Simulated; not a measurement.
# GdIr3 (AuCu3 type): the equilibrium volume

At what volume is GdIr3 (AuCu3 type) free of pressure? The cell was built by placing the elements on the sites of a structure type; the runs don't test whether it is the stable form.

Method: DFT PBE, scalar-relativistic, plane waves, PAW.

## Step 1: The system as given

It takes space group Pm-3m (No. 221, cubic). Conventional cell: a = 4.151 Å, b = 4.151 Å, c = 4.151 Å, α = 90.00°, β = 90.00°, γ = 90.00°. Around Gd (site symmetry m-3m) lie 12 Ir at 2.94 Å. Around Ir (site symmetry 4/mmm) lie 4 Gd at 2.94 Å and 8 Ir at 2.94 Å.

As a file:

```xyz
4
Lattice="4.1513 0.0000 0.0000 0.0000 4.1513 0.0000 0.0000 0.0000 4.1513" Properties=species:S:1:pos:R:3 pbc="T T T"
Gd    0.0000    0.0000    0.0000
Ir    0.0000    2.0756    2.0756
Ir    2.0756    2.0756    0.0000
Ir    2.0756    0.0000    2.0756
```

Starting moments: Gd 7.00 μB.

## Step 2: At the starting volume

File input.yaml:

```yaml
crystal:
  lattice:
    - [4.1512890949, 0.0, 0.0]
    - [0.0, 4.1512890949, 0.0]
    - [0.0, 0.0, 4.1512890949]
  atoms:
    - { symbol: Gd, position: [0.0, 0.0, 0.0], spin: 7.0 }
    - { symbol: Ir, position: [0.0, 0.5, 0.5] }
    - { symbol: Ir, position: [0.5, 0.5, 0.0] }
    - { symbol: Ir, position: [0.5, 0.0, 0.5] }
basis:
  ecutwfc: 420
  ecutrho_ratio: 4
kpoints:
  mp_grid: { grid: [8, 8, 8] }
hamiltonian:
  xc: pbe
scf:
  occupations: { method: gaussian, width: 0.05 }
output:
  forces: true
  stress: true
  eigenvalues: true
  populations: true
magnetization:
  spin_polarized: true
```

Started as:

```console
$ dft run input.yaml --threads 2 --pin off --max-ram 2662MiB --backend cpu --events-out ev --progress --plain --runs-dir out
```

Output, shortened:

```text
Warning: RAYON_NUM_THREADS=2 ignored (pool sized by the plan → 2); use --threads N
Gd: projections on atomic orbitals take those of the free atom [Kr 4d10] 4f7 5s2 5p6 5d1 6s2, of charge +0.00 (hamiltonian.pseudopotentials.projection_atoms); the dataset's partial waves leave at most 2.5e-4 of an orbital's norm unspanned inside its sphere
[...]
Pseudopotentials: kind: paw
Pseudopotential: Gd, paw, valence charge 18, recommended cutoff 420 eV (normal), Gd.paw
Pseudopotential: Ir, paw, valence charge 17, recommended cutoff 420 eV (normal), Ir.paw
Functional definition: PBE
[...]
Crystal: 4 atoms, lattice volume = 71.540 Å³
Basis set: ecut = 420 eV, 1365 PW (Γ), exchange–correlation on 60×60×60 points (8 copies of the dense FFT grid, shifted against one another)
Bands: 46, of which v1, the nominal top of the filled ones, is band 35 counted from 1 (34 counted from 0)
Symmetry: 48 space group operations
Space group: Pm-3m (ITA 221), of the structure as read, at distance tolerance 4.2e-5 Å
Magnetic group: BNS 221.92 (UNI 1594), of the structure as read, at distance tolerance 4.2e-5 Å
k-points: 35 of 512
[...]
Starting moments: Σ|m| = 7 μB on 1 of 4 sites
[...]
SCF iter   1: F=—  HF=-45142.016475 eV  |F-HF|=—  |Δ(HF+E_count)|=         —  Δρ=5.73e-2 (↑5.73e-2 ↓5.24e-2)  dr2=1.55e1  dr2_m=8.20e-2  M=6.712 μB ∫|m|=7.032 μB  β_m=0.30  ethr=3.10e-3  ⟨swp⟩=5.4  Hψ=10032  notcnv=0  defer=18
[...]
spin=Collinear: Kerker preconditioning applied to the charge; magnetization (m = ρ↑ − ρ↓) channel mixes plain (no charge-response kernel on spin).
[...]
SCF iter  11: F=-45139.326862 eV  HF=-45139.326862 eV  |F-HF|=3.49e-10  |Δ(HF+E_count)|=   9.92e-9  Δρ=1.76e-6 (↑1.53e-6 ↓1.76e-6)  dr2=2.98e-9  dr2_m=9.88e-10  M=6.928 μB ∫|m|=7.084 μB  ethr=4.55e-11  ⟨swp⟩=9.3  Hψ=12765  notcnv=0
[...]
SCF converged after 11 iterations
Magnetization: 6.9277 μB (37.9639 up, 31.0361 down)
Absolute magnetization: 7.0847 μB (∫|ρ↑−ρ↓|, with the PAW one-centre terms)
Spin contamination: 0.1233 ħ² per cell (⟨S²⟩ above its minimum at these occupations)
Per-site moments (μB) at R_I (Å): [(6.907127226728851, 1.2108544262386916), (-0.024173930370604585, 1.2108544262386916), (-0.024173930370604474, 1.2108544262386916), (-0.024173930370604262, 1.2108544262386916)]
Free energy (F): -45139.326862 eV
[...]
E sigma→0 (E₀):  -45139.323770 eV
Entropy (-TS):   -0.006185 eV (-1.546 meV/atom)
Fermi energy:    19.796811 eV
[...]
--- Forces (eV/Å), atoms counted from 1 ---
  atom   1  Gd    -0.00000000     0.00000000     0.00000000
  atom   2  Ir     0.00000000     0.00000000     0.00000000
  atom   3  Ir     0.00000000    -0.00000000     0.00000000
  atom   4  Ir     0.00000000    -0.00000000     0.00000000
[...]
--- Stress (GPa, compression-positive) ---
      -10.407156      -0.000000       0.000000
       -0.000000     -10.407156       0.000000
       -0.000000       0.000000     -10.407156
  P = ⅓ Tr σ = -10.4072 GPa (-104.072 kbar)
--- Band table (eV; the first three rows and the last of 70) ---
[...]
--- Löwdin populations: 4 sites ---
  site symbol       q [e]    m [muB]
     0     Gd     18.2921     7.0001
     1     Ir     16.7570    -0.0247
     2     Ir     16.7570    -0.0247
     3     Ir     16.7570    -0.0247
  spilling = 0.006330 (of n_electrons = 69.000000)
```

Wall time 13 s (2 threads of Arm Neoverse V1, shared host); peak memory 0.53 GiB.

Read off: volume 17.885 Å³/atom, pressure -10.41 GPa, no gap, spin moments in the atoms' spheres Gd 6.91 μB.

## Step 3: Volume 16.644 Å³/atom

input.yaml: that of step 2 with these lines changed.

```diff
@@ -2,7 +2,7 @@
   lattice:
-    - [4.1512890949, 0.0, 0.0]
-    - [0.0, 4.1512890949, 0.0]
-    - [0.0, 0.0, 4.1512890949]
+    - [4.05297207, 0.0, 0.0]
+    - [0.0, 4.05297207, 0.0]
+    - [0.0, 0.0, 4.05297207]
   atoms:
-    - { symbol: Gd, position: [0.0, 0.0, 0.0], spin: 7.0 }
+    - { symbol: Gd, position: [0.0, 0.0, 0.0], spin: 7.6 }
     - { symbol: Ir, position: [0.0, 0.5, 0.5] }
```

Started as:

```console
$ dft run input.yaml --threads 2 --pin off --max-ram 2662MiB --backend cpu --events-out ev --progress --plain --runs-dir out
```

Output:

```text
Warning: RAYON_NUM_THREADS=2 ignored (pool sized by the plan → 2); use --threads N
Gd: projections on atomic orbitals take those of the free atom [Kr 4d10] 4f7 5s2 5p6 5d1 6s2, of charge +0.00 (hamiltonian.pseudopotentials.projection_atoms); the dataset's partial waves leave at most 2.5e-4 of an orbital's norm unspanned inside its sphere
Engine: dft, aarch64-unknown-linux-gnu
Pseudopotentials: kind: paw
Pseudopotential: Gd, paw, valence charge 18, recommended cutoff 420 eV (normal), Gd.paw
Pseudopotential: Ir, paw, valence charge 17, recommended cutoff 420 eV (normal), Ir.paw
Functional definition: PBE
  parameter kappa = 0.804
  parameter beta = 0.06672455060314922
  exchange = pbe_x(kappa = kappa, mu = beta*pi^2/3)
  correlation = pbe_c(beta = beta)
Crystal: 4 atoms, lattice volume = 66.576 Å³
Basis set: ecut = 420 eV, 1309 PW (Γ), exchange–correlation on 60×60×60 points (8 copies of the dense FFT grid, shifted against one another)
Bands: 46, of which v1, the nominal top of the filled ones, is band 35 counted from 1 (34 counted from 0)
Symmetry: 48 space group operations
Space group: Pm-3m (ITA 221), of the structure as read, at distance tolerance 4.1e-5 Å
Magnetic group: BNS 221.92 (UNI 1594), of the structure as read, at distance tolerance 4.1e-5 Å
k-points: 35 of 512
Non-local potential: Gd, projectors of the file, l = 0: 3, l = 1: 2, l = 2: 2, l = 3: 3
Non-local potential: Ir, projectors of the file, l = 0: 3, l = 1: 2, l = 2: 2, l = 3: 1
PAW form: soft (Blöchl's): semilocal exchange-correlation on the pseudo side does not see the compensation charge
PAW one-centre angular grid: Gd, 590 points (default); XC on 64 Gauss nodes
PAW one-centre angular grid: Ir, 590 points (default); XC on 64 Gauss nodes
Initial density: superposition of atomic densities (chi_scale 0.1, normalization cell, long waves kept (reshape's long-wave potential 0.00 eV rms))
Starting moments: Σ|m| = 7.6 μB on 1 of 4 sites
Initial wavefunctions: pseudopotential atomic-orbital guess
Functional: x = pbe(κ = 0.804, μ = 0.2195149727645171), c = pbe(β = 0.06672455060314922)
SCF iter   1: F=—  HF=-45142.263116 eV  |F-HF|=—  |Δ(HF+E_count)|=         —  Δρ=5.88e-2 (↑5.88e-2 ↓5.58e-2)  dr2=1.53e1  dr2_m=8.80e-2  M=6.737 μB ∫|m|=7.075 μB  β_m=0.30  ethr=3.10e-3  ⟨swp⟩=5.7  Hψ=10116  notcnv=0  defer=7
Mixer restart at iter 1: flushing history
preconditioner: auto → Kerker (q_TF=auto, 2.745 Å⁻¹)  [metal: Δε(μ)=0.009 eV  Ē_g=8.519 eV  σ=0.050 eV  W_gap=0.10  n_scr=26 (ndim 8)  ℏωp=29.8 eV  f_vac=0.000  D(μ)=4.12/eV (n_scr^D=32)]
spin=Collinear: Kerker preconditioning applied to the charge; magnetization (m = ρ↑ − ρ↓) channel mixes plain (no charge-response kernel on spin).
SCF iter   2: F=—  HF=-45140.185073 eV  |F-HF|=—  |Δ(HF+E_count)|=    2.08e0  Δρ=3.31e-2 (↑3.15e-2 ↓3.31e-2)  dr2=4.46e0  dr2_m=5.34e-2  M=6.914 μB ∫|m|=7.087 μB  β_m=0.45  ethr=3.10e-3  ⟨swp⟩=2.9  Hψ=5625  notcnv=0  defer=154
SCF iter   3: F=—  HF=-45139.362731 eV  |F-HF|=—  |Δ(HF+E_count)|=   8.22e-1  Δρ=1.24e-2 (↑1.02e-2 ↓1.24e-2)  dr2=2.20e-1  dr2_m=3.12e-2  M=6.899 μB ∫|m|=6.997 μB  β_m=0.55  ethr=3.10e-3  ⟨swp⟩=2.2  Hψ=5317  notcnv=0  defer=149
SCF iter   4: F=—  HF=-45139.390637 eV  |F-HF|=—  |Δ(HF+E_count)|=   2.79e-2  Δρ=8.35e-3 (↑4.32e-3 ↓8.35e-3)  dr2=6.72e-2  dr2_m=8.81e-3  M=6.897 μB ∫|m|=7.004 μB  β_m=0.74  ethr=3.19e-4  ⟨swp⟩=2.1  Hψ=4684  notcnv=0  defer=139
SCF iter   5: F=—  HF=-45139.458094 eV  |F-HF|=—  |Δ(HF+E_count)|=   6.75e-2  Δρ=2.56e-3 (↑1.70e-3 ↓2.56e-3)  dr2=9.64e-3  dr2_m=6.71e-4  M=6.864 μB ∫|m|=7.042 μB  β_m=0.87  ethr=9.74e-5  ⟨swp⟩=2.4  Hψ=5886  notcnv=0  defer=135
SCF iter   6: F=—  HF=-45139.459410 eV  |F-HF|=—  |Δ(HF+E_count)|=   1.32e-3  Δρ=6.67e-4 (↑3.94e-4 ↓6.67e-4)  dr2=8.65e-4  dr2_m=5.21e-5  M=6.860 μB ∫|m|=7.086 μB  β_m=0.89  ethr=1.40e-5  ⟨swp⟩=2.0  Hψ=5304  notcnv=0  defer=135
SCF iter   7: F=—  HF=-45139.459537 eV  |F-HF|=—  |Δ(HF+E_count)|=   1.28e-4  Δρ=2.37e-4 (↑2.37e-4 ↓1.90e-4)  dr2=5.16e-5  dr2_m=1.67e-5  M=6.847 μB ∫|m|=7.091 μB  β_m=0.94  ethr=1.25e-6  ⟨swp⟩=2.0  Hψ=5093  notcnv=0  defer=135
SCF iter   8: F=—  HF=-45139.459567 eV  |F-HF|=—  |Δ(HF+E_count)|=   2.98e-5  Δρ=1.18e-4 (↑1.18e-4 ↓5.84e-5)  dr2=1.13e-5  dr2_m=3.26e-6  M=6.839 μB ∫|m|=7.096 μB  β_m=0.97  ethr=7.48e-8  ⟨swp⟩=2.0  Hψ=4648  notcnv=0  defer=135
SCF iter   9: F=—  HF=-45139.459568 eV  |F-HF|=—  |Δ(HF+E_count)|=   9.05e-7  Δρ=3.62e-5 (↑3.62e-5 ↓3.39e-5)  dr2=3.55e-7  dr2_m=6.80e-7  M=6.835 μB ∫|m|=7.099 μB  β_m=0.99  ethr=1.64e-8  ⟨swp⟩=2.5  Hψ=5105  notcnv=0  defer=135
SCF iter  10: F=—  HF=-45139.459569 eV  |F-HF|=—  |Δ(HF+E_count)|=   6.98e-7  Δρ=1.32e-5 (↑1.27e-5 ↓1.32e-5)  dr2=2.37e-8  dr2_m=9.26e-8  M=6.833 μB ∫|m|=7.101 μB  β_m=0.99  ethr=5.15e-10  ⟨swp⟩=2.0  Hψ=5344  notcnv=0  defer=135
SCF iter  11: F=-45139.459569 eV  HF=-45139.459569 eV  |F-HF|=3.81e-9  |Δ(HF+E_count)|=   1.10e-7  Δρ=4.59e-6 (↑4.59e-6 ↓4.00e-6)  dr2=1.36e-8  dr2_m=8.35e-9  M=6.832 μB ∫|m|=7.102 μB  ethr=3.44e-11  ⟨swp⟩=8.8  Hψ=13428  notcnv=0
SCF 1 converged in 11 iterations: F = -45139.459569 eV  dr2 = 1.36e-8
SCF converged after 11 iterations
Magnetization: 6.8324 μB (37.9162 up, 31.0838 down)
Absolute magnetization: 7.1020 μB (∫|ρ↑−ρ↓|, with the PAW one-centre terms)
Spin contamination: 0.1941 ħ² per cell (⟨S²⟩ above its minimum at these occupations)
Per-site moments (μB) at R_I (Å): [(6.877024626797895, 1.18217716429588), (-0.04318416676144252, 1.18217716429588), (-0.04318416676144144, 1.18217716429588), (-0.04318416676144292, 1.18217716429588)]
Free energy (F): -45139.459569 eV
Harris-Foulkes:  -45139.459569 eV  (|F-HF|=3.81e-9)
Internal energy: -45139.451987 eV  (E = F + TS)
E sigma→0 (E₀):  -45139.455778 eV
Entropy (-TS):   -0.007581 eV (-1.895 meV/atom)
Fermi energy:    21.611973 eV
--- Per-component energies (eV) ---
  E_band       = -234.032973
  E_kinetic    = 2280.308697
  E_local      = -5077.028647  (includes V_loc(G=0)·N_el)
  E_nonlocal   = 508.491809
  E_hartree    = 2005.825793
  E_xc         = -1039.846033
  E_vxc        = -1156.699783  (∫ρ·V_xc dr)
  E_paw        = -34119.984474  (= ΣΔE_a)
  E_vpaw       = -800.753296  (= ΣTr[D̂ρ^β])
  E_aug_tail   = 0.000210  (compensation charges beyond the density's cutoff)
  E_ewald      = -9697.219344
  E_smearing   = -0.007581  (= −TS)
  E_closure    = 0.000000  (closes the sum)
  Σ components = -45139.459569   (vs F -45139.459569, Δ=0.00e0)
--- Forces (eV/Å), atoms counted from 1 ---
  atom   1  Gd    -0.00000000     0.00000000    -0.00000000
  atom   2  Ir     0.00000000     0.00000000    -0.00000000
  atom   3  Ir     0.00000000    -0.00000000    -0.00000000
  atom   4  Ir     0.00000000    -0.00000000    -0.00000000
  max |Σ_I F_I| component: 5.44e-29 eV/Å
--- Stress (GPa, compression-positive) ---
        2.775089      -0.000000       0.000000
       -0.000000       2.775089       0.000000
        0.000000       0.000000       2.775089
  P = ⅓ Tr σ = 2.7751 GPa (27.751 kbar)
--- Band table (eV; the first three rows and the last of 70) ---
  k-point 0 ↑: bands = ["-70.0074", "-69.9768", "-69.9768", "-27.0519", "-27.0519", "-27.0519", "-26.8211", "-26.8211", "-26.8211", "-26.7442", "-26.7442", "-26.7442", "-21.5350", "0.8793", "0.8793", "0.8793", "13.3558", "16.0444", "16.0444", "16.3683", "16.6283", "16.6283", "16.6283", "18.9746", "18.9746", "18.9746", "18.9785", "18.9785", "18.9785", "18.9809", "19.7573", "19.7573", "19.7573", "21.6685", "21.6685", "22.7910", "23.2816", "23.2816", "23.2816", "25.1622", "25.1622", "25.1622", "26.7350", "26.7350", "29.5407", "29.5407"]
  k-point 1 ↑: bands = ["-70.0064", "-69.9778", "-69.9768", "-27.0457", "-27.0457", "-27.0418", "-26.8230", "-26.8230", "-26.8216", "-26.7569", "-26.7486", "-26.7486", "-21.5316", "0.8368", "0.8728", "0.8728", "13.5817", "16.1808", "16.2115", "16.5053", "16.6980", "16.7730", "16.7730", "18.9428", "18.9428", "18.9597", "18.9681", "18.9762", "18.9790", "18.9790", "19.6534", "19.8958", "19.8958", "21.5071", "21.7015", "22.5452", "22.5452", "22.6021", "23.2822", "23.9509", "25.5321", "25.5321", "26.6352", "27.2258", "29.3310", "29.3310"]
  k-point 2 ↑: bands = ["-70.0035", "-69.9807", "-69.9768", "-27.0294", "-27.0294", "-27.0125", "-26.8293", "-26.8293", "-26.8228", "-26.7921", "-26.7589", "-26.7589", "-21.5233", "0.7364", "0.8571", "0.8571", "14.2166", "16.4916", "16.6832", "16.8907", "16.8919", "17.1950", "17.1950", "18.8896", "18.8896", "18.9074", "18.9115", "18.9656", "18.9789", "18.9789", "19.4093", "20.2234", "20.2234", "21.0707", "21.3386", "21.3386", "21.7427", "22.0999", "22.1401", "23.2838", "25.3754", "25.3754", "26.3519", "27.1951", "29.3260", "29.5542"]
  k-point 34 ↓: bands = ["-70.0094", "-70.0094", "-70.0094", "-27.2220", "-27.0026", "-27.0026", "-27.0026", "-26.8421", "-26.8421", "-26.7403", "-26.7403", "-26.7403", "-18.5073", "2.8729", "2.8729", "2.8729", "15.7274", "15.7274", "15.7274", "17.1798", "18.8817", "18.8817", "18.8817", "19.7058", "19.7058", "19.7058", "20.4048", "20.4048", "21.3503", "22.8019", "22.8019", "22.8019", "23.6727", "23.6727", "23.6727", "24.1013", "24.1013", "24.1013", "24.3586", "24.5601", "24.5601", "24.5601", "25.6073", "25.6073", "25.6073", "29.5838"]
--- Löwdin populations: 4 sites ---
  site symbol       q [e]    m [muB]
     0     Gd     18.4253     6.9631
     1     Ir     16.7167    -0.0429
     2     Ir     16.7167    -0.0429
     3     Ir     16.7167    -0.0429
  spilling = 0.006154 (of n_electrons = 69.000000)
```

It took 12 s on 2 threads of Arm Neoverse V1, shared host; peak memory 0.52 GiB.

Result: volume 16.644 Å³/atom, pressure 2.78 GPa, no gap, spin moments in the atoms' spheres Gd 6.88 μB.

[end of part 1 of 2]
